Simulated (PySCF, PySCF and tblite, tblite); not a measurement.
# 2-ethylbutanoic acid (C₆H₁₂O₂): a path driven as a shift of bonds, and NMR exchange, part 2 of 2

PySCF and tblite. Atoms count from 0. Earlier steps stand in the parts before.

## 11. Shieldings, saddle of leg 1: PBE0/pcSseg-1

The job: settings as JSON, then the geometry in Å.

```
{"job": {"kind": "nmr", "xc": "PBE0", "basis": "pcSseg-1", "pop": false}, "charge": 0, "multiplicity": 1}
C     -2.330263    -0.757155    -0.814362
C     -0.854157    -0.580250    -1.129936
C      0.017884    -0.275500     0.094397
C      1.501912    -0.170579    -0.270103
C      2.417085     0.066728     0.919702
C     -0.441062     0.998427     0.724892
O     -0.372107     2.137870     0.168265
O     -0.960972     1.108042     1.875223
H     -2.898917    -1.011380    -1.720975
H     -2.490679    -1.562381    -0.080279
H     -2.771940     0.161561    -0.397417
H     -0.716699     0.232283    -1.862670
H     -0.456295    -1.495306    -1.598916
H     -0.122770    -1.067275     0.848112
H      1.619521     0.641923    -1.006241
H      1.784954    -1.103824    -0.784397
H      2.313514    -0.730157     1.673062
H      3.471202     0.097074     0.606825
H      2.196494     1.024611     1.416974
H     -0.906707     2.285289     1.337842
```

Log:

```text
coarse grid: 16128 points
cycle   1  E = -385.5669532525  dE =  1.026e+00  |g| = 9.265e-01  |ddm| = 3.783e+00
cycle   2  E = -385.3813708750  dE =  1.856e-01  |g| = 1.400e+00  |ddm| = 1.358e+00
cycle   3  E = -385.7291512230  dE = -3.478e-01  |g| = 1.168e-01  |ddm| = 8.426e-01
cycle   4  E = -385.7321317538  dE = -2.981e-03  |g| = 3.952e-02  |ddm| = 1.318e-01
cycle   5  E = -385.7324969275  dE = -3.652e-04  |g| = 6.278e-03  |ddm| = 3.833e-02
cycle   6  E = -385.7325046964  dE = -7.769e-06  |g| = 2.255e-03  |ddm| = 6.116e-03
final grid: 154128 points
cycle   7  E = -385.8033891578  dE = -3.974e-05  |g| = 1.456e-02  |ddm| = 3.421e-02
cycle   8  E = -385.8033360936  dE =  5.306e-05  |g| = 2.218e-02  |ddm| = 2.499e-02
cycle   9  E = -385.8034310755  dE = -9.498e-05  |g| = 2.782e-03  |ddm| = 1.522e-02
cycle  10  E = -385.8034324976  dE = -1.422e-06  |g| = 7.066e-04  |ddm| = 1.938e-03
cycle  11  E = -385.8034325794  dE = -8.179e-08  |g| = 2.158e-04  |ddm| = 5.508e-04
cycle  12  E = -385.8034325887  dE = -9.270e-09  |g| = 3.252e-05  |ddm| = 1.718e-04
cycle  13  E = -385.8034325889  dE = -2.219e-10  |g| = 1.013e-05  |ddm| = 3.982e-05
converged SCF energy = -385.8034325889

GIAO shielding tensors (ppm)
atom      isotropic    diamagn.    paramagn.     s11        s22        s33       span
  0 C      170.085     246.006     -75.921    159.341    165.908    185.006     25.666
  1 C      153.174     247.252     -94.079    140.885    146.948    171.689     30.804
  2 C      138.085     248.526    -110.440    122.884    135.739    155.633     32.749
  3 C      153.387     247.290     -93.903    141.690    146.799    171.673     29.983
  4 C      170.113     246.057     -75.944    159.079    165.750    185.511     26.432
  5 C      -15.924     252.272    -268.196    -83.865    -62.269     98.364    182.229
  6 O      -35.766     400.182    -435.948   -187.465     19.699     60.467    247.933
  7 O      -77.212     400.817    -478.030   -201.528    -34.098      3.989    205.516
  8 H       30.111      27.043       3.068     25.343     27.115     37.875     12.532
  9 H       30.328      29.206       1.122     26.234     28.303     36.447     10.213
 10 H       30.307      29.369       0.938     25.478     29.917     35.526     10.047
 11 H       29.627      31.680      -2.053     25.464     29.660     33.756      8.292
 12 H       29.843      31.617      -1.773     24.492     30.065     34.972     10.480
 13 H       29.068      33.963      -4.895     26.951     28.337     31.915      4.965
 14 H       29.587      31.715      -2.128     25.534     29.551     33.675      8.141
 15 H       29.876      31.622      -1.747     24.520     30.077     35.030     10.510
 16 H       30.355      29.193       1.162     26.226     28.348     36.492     10.266
 17 H       30.109      27.048       3.062     25.344     27.101     37.883     12.539
 18 H       30.305      29.353       0.952     25.473     29.935     35.505     10.032
 19 H       10.361      25.754     -15.393     -3.371     12.139     22.315     25.686
```

Run time: 31 s. Hardware: 1 thread of Intel Xeon Platinum 8375C at 2.90GHz, shared host; peak memory 0.9 GiB.

In short: HOMO -8.46 eV, LUMO -0.09 eV; dipole 2.15 D.

## 12. Shieldings, end: PBE0/pcSseg-1

The job: settings as JSON, then the geometry in Å.

```
{"job": {"kind": "nmr", "xc": "PBE0", "basis": "pcSseg-1", "pop": false}, "charge": 0, "multiplicity": 1}
C     -2.338189    -0.765137    -0.801680
C     -0.865875    -0.551053    -1.113928
C      0.005362    -0.306503     0.121395
C      1.483076    -0.140521    -0.247692
C      2.403657     0.053563     0.946322
C     -0.486312     0.889006     0.903224
O     -0.452438     2.018830     0.175374
O     -0.867057     0.875731     2.044286
H     -2.911115    -0.976293    -1.716805
H     -2.483693    -1.611024    -0.110887
H     -2.787801     0.123728    -0.330832
H     -0.745796     0.301897    -1.802854
H     -0.461755    -1.432717    -1.639425
H     -0.100344    -1.156885     0.814750
H      1.577944     0.711730    -0.941433
H      1.788418    -1.036036    -0.814659
H      2.324784    -0.786254     1.654607
H      3.454275     0.128008     0.628969
H      2.162282     0.973192     1.502294
H     -0.778545     2.724252     0.755088
```

Log:

```text
coarse grid: 16128 points
cycle   1  E = -385.6134468048  dE =  9.494e-01  |g| = 9.374e-01  |ddm| = 3.782e+00
cycle   2  E = -385.3333546509  dE =  2.801e-01  |g| = 1.562e+00  |ddm| = 1.637e+00
cycle   3  E = -385.7676124198  dE = -4.343e-01  |g| = 2.916e-01  |ddm| = 1.153e+00
cycle   4  E = -385.7836184742  dE = -1.601e-02  |g| = 6.838e-02  |ddm| = 2.350e-01
cycle   5  E = -385.7842941453  dE = -6.757e-04  |g| = 2.448e-02  |ddm| = 4.795e-02
cycle   6  E = -385.7844225126  dE = -1.284e-04  |g| = 4.381e-03  |ddm| = 2.121e-02
cycle   7  E = -385.7844263406  dE = -3.828e-06  |g| = 1.063e-03  |ddm| = 3.745e-03
final grid: 154128 points
cycle   8  E = -385.8536679274  dE = -3.608e-05  |g| = 1.383e-02  |ddm| = 3.470e-02
cycle   9  E = -385.8536094946  dE =  5.843e-05  |g| = 2.237e-02  |ddm| = 2.483e-02
cycle  10  E = -385.8537050306  dE = -9.554e-05  |g| = 3.279e-03  |ddm| = 1.600e-02
cycle  11  E = -385.8537070717  dE = -2.041e-06  |g| = 3.945e-04  |ddm| = 2.159e-03
cycle  12  E = -385.8537070929  dE = -2.121e-08  |g| = 1.812e-04  |ddm| = 3.390e-04
cycle  13  E = -385.8537070997  dE = -6.742e-09  |g| = 1.997e-05  |ddm| = 1.397e-04
cycle  14  E = -385.8537070998  dE = -8.356e-11  |g| = 5.495e-06  |ddm| = 2.544e-05
converged SCF energy = -385.8537070998

GIAO shielding tensors (ppm)
atom      isotropic    diamagn.    paramagn.     s11        s22        s33       span
  0 C      170.051     245.880     -75.829    159.692    165.490    184.972     25.280
  1 C      154.105     247.069     -92.964    142.958    147.570    171.786     28.828
  2 C      131.433     250.224    -118.792    120.799    134.483    139.016     18.218
  3 C      153.978     247.047     -93.069    142.623    147.528    171.784     29.161
  4 C      170.092     245.864     -75.772    159.797    165.689    184.792     24.995
  5 C        5.610     253.227    -247.616    -99.333     35.706     80.458    179.791
  6 O      129.029     393.458    -264.429    -31.657    158.218    260.526    292.183
  7 O     -129.355     402.951    -532.305   -393.987   -228.721    234.643    628.630
  8 H       30.150      27.090       3.059     25.425     27.152     37.872     12.447
  9 H       30.331      29.217       1.114     26.156     28.287     36.551     10.395
 10 H       30.375      29.339       1.036     25.597     30.205     35.324      9.727
 11 H       29.629      31.535      -1.906     25.794     29.506     33.587      7.793
 12 H       29.958      31.525      -1.567     24.707     30.012     35.155     10.447
 13 H       29.413      34.512      -5.099     27.275     28.837     32.126      4.852
 14 H       29.653      31.530      -1.877     25.744     29.585     33.629      7.885
 15 H       29.946      31.534      -1.587     24.689     30.030     35.120     10.431
 16 H       30.332      29.245       1.087     26.170     28.267     36.558     10.387
 17 H       30.160      27.108       3.052     25.428     27.172     37.880     12.451
 18 H       30.387      29.381       1.006     25.619     30.206     35.337      9.718
 19 H       25.802      31.464      -5.663     19.838     23.418     34.149     14.311
```

It took 31 s on 1 thread of Intel Xeon Platinum 8375C at 2.90GHz, shared host; peak memory 0.9 GiB.

In short: HOMO -7.85 eV, LUMO 0.32 eV; dipole 1.83 D.

## 13. Kinetics and line shapes

The job: settings as JSON, then the geometry in Å.

```
{"job": {"smiles": "CCC(CC)C(=O)O", "charge": 0, "mult": 1, "motion": "shift", "what": "1,3-shift across a carboxyl group", "atoms": [19, 7, 6], "drives": [{"terms": [["d", [19, 7], 1], ["d", [19, 6], -1]], "neg": true, "n": 14}], "study": "path", "level": {"kind": "nmr", "xc": "PBE0", "basis": "pcSseg-1"}, "fields": [80, 250, 800], "first": 4, "seed": 379, "refine": {"xc": "PBE0", "basis": "def2-SVP"}, "kind": "path"}, "charge": 0, "multiplicity": 1}
C     -2.310756    -0.736691    -0.811493
C     -0.836334    -0.592121    -1.167835
C      0.018685    -0.219125     0.050619
C      1.510292    -0.192566    -0.308953
C      2.390354     0.065447     0.907932
C     -0.394168     1.151514     0.537287
O     -0.335940     2.167124    -0.102260
O     -0.848944     1.124757     1.797735
H     -2.882063    -1.041656    -1.684926
H     -2.446323    -1.484510    -0.032865
H     -2.713867     0.208007    -0.453729
H     -0.715874     0.183141    -1.926811
H     -0.466178    -1.533035    -1.580005
H     -0.155870    -0.933159     0.860267
H      1.674257     0.588788    -1.053348
H      1.778795    -1.151557    -0.756763
H      2.217875    -0.688172     1.673504
H      3.440471     0.036985     0.627122
H      2.178351     1.042930     1.335106
H     -1.107912     2.014580     2.086381
```

Log:

```text
stationary points (kcal/mol above the start)
  n  kind          group   xTB      DFT    lowest mode
  0  minimum      Cs       0.00     0.00      37.5
  1  saddle       Cs      33.66    32.02   -1764.2
  2  minimum      Cs       0.40     0.37      45.6

GFN2-xTB energies: T/K, barrier G, reaction G (kcal/mol), k forward, k back (1/s)
 150.00    30.48     0.50   1.23e-32   6.62e-32
 200.00    30.46     0.51   2.14e-21   7.78e-21
 250.00    30.46     0.52   1.22e-14   3.52e-14
 298.15    30.47     0.53   2.89e-10    7.1e-10
 350.00    30.49     0.54   6.71e-07   1.46e-06
 400.00    30.51     0.55   0.000177   0.000354
 500.00    30.60     0.56      0.439      0.774

PBE0-D3(BJ)/def2-SVP energies: T/K, barrier G, reaction G (kcal/mol), k forward, k back (1/s)
 150.00    28.90     0.43   2.41e-30   1.01e-29
 200.00    28.89     0.44   1.12e-19   3.38e-19
 250.00    28.89     0.45    2.9e-13    7.2e-13
 298.15    28.90     0.46    4.1e-09   8.93e-09
 350.00    28.91     0.47   6.44e-06   1.26e-05
 400.00    28.94     0.48    0.00128    0.00234
 500.00    29.03     0.49       2.14        3.5

PBE0/pcSseg-1 + D3(BJ) energies: T/K, barrier G, reaction G (kcal/mol), k forward, k back (1/s)
 150.00    28.84     0.47   2.98e-30   1.44e-29
 200.00    28.83     0.48   1.31e-19   4.41e-19
 250.00    28.83     0.49    3.3e-13    8.9e-13
 298.15    28.83     0.50   4.57e-09   1.07e-08
 350.00    28.85     0.51   7.05e-06   1.47e-05
 400.00    28.88     0.52    0.00139    0.00267
 500.00    28.96     0.53       2.28       3.89
```

Barriers by level (kcal/mol; entropies in cal/(mol K)). Zero-point and thermal terms come from xTB in every row. ΔG‡ leaves symmetry out; the rate counts one path; effective ΔG‡, where given, is the barrier that would give that rate by Eyring's equation alone:

```tsv
level	ΔE‡	with zero-point	ΔH‡	ΔS‡	ΔG‡ (298 K)	ΔE of reaction	k at 298 K (1/s)	effective ΔG‡
GFN2-xTB	33.66	30.51	30.41	-0.2	30.47	0.40	2.9e-10	30.47
PBE0-D3(BJ)/def2-SVP	32.09	28.94	28.84	-0.2	28.90	0.33	4.1e-09	28.90
PBE0/pcSseg-1 + D3(BJ)	32.02	28.88	28.77	-0.2	28.83	0.37	4.6e-09	28.83
```

Sites that the driver pairs across this motion, and where their lines would merge (no couplings; faster rotations or exchange between molecules can average them sooner):

```tsv
nucleus	sites: shielding (ppm)	proton frequency (MHz)	spread (Hz)	coalescence (K)	lines at 298 K
¹⁷O	O7: 104.8; O7 (end): -129.4	800	25402	740	–
¹⁷O	O6: -81.6; O6 (end): 129.0	800	22857	736	–
¹³C	C5: 2.1; C5 (end): 5.6	800	715	627	–
¹³C	C2: 134.7; C2 (end): 131.4	800	658	625	–
¹H	H19: 25.50; H19 (end): 25.80	800	245	599	–
¹³C	C1, C3: 153.4; C1, C3 (end): 154.0	800	130	584	–
¹H	H12, H15: 30.02; H12, H15 (end): 29.95	800	56	565	–
¹H	H13: 29.36; H13 (end): 29.41	800	43	559	–
```

Rows that set an atom against itself at the end compare its shielding in the two forms.

Lines of quadrupolar nuclei are broad, so their coalescence could hardly be seen.

## 14. Outcome

The summary covers parts 1 to 2.

| quantity | value |
| --- | --- |
| barrier (PBE0/pcSseg-1 + D3(BJ)) | ΔE‡ 32.0, ΔG‡(298 K) 28.8 kcal/mol |
| barrier (GFN2-xTB) | ΔE‡ 33.7 kcal/mol |
| rate at 298 K | 4.6e-09 s⁻¹ |
| end of the path | 0.4 kcal/mol from the start |

What this shows: DFT puts the top 32.0 kcal/mol above the start (xTB: 33.7); the rate from the DFT barrier is 4.6e-09 s⁻¹ at 298 K. An error of 1.4 kcal/mol changes that rate tenfold. The moving atom is hydrogen and the barrier is narrow, so tunnelling, which is left out, should speed the exchange.
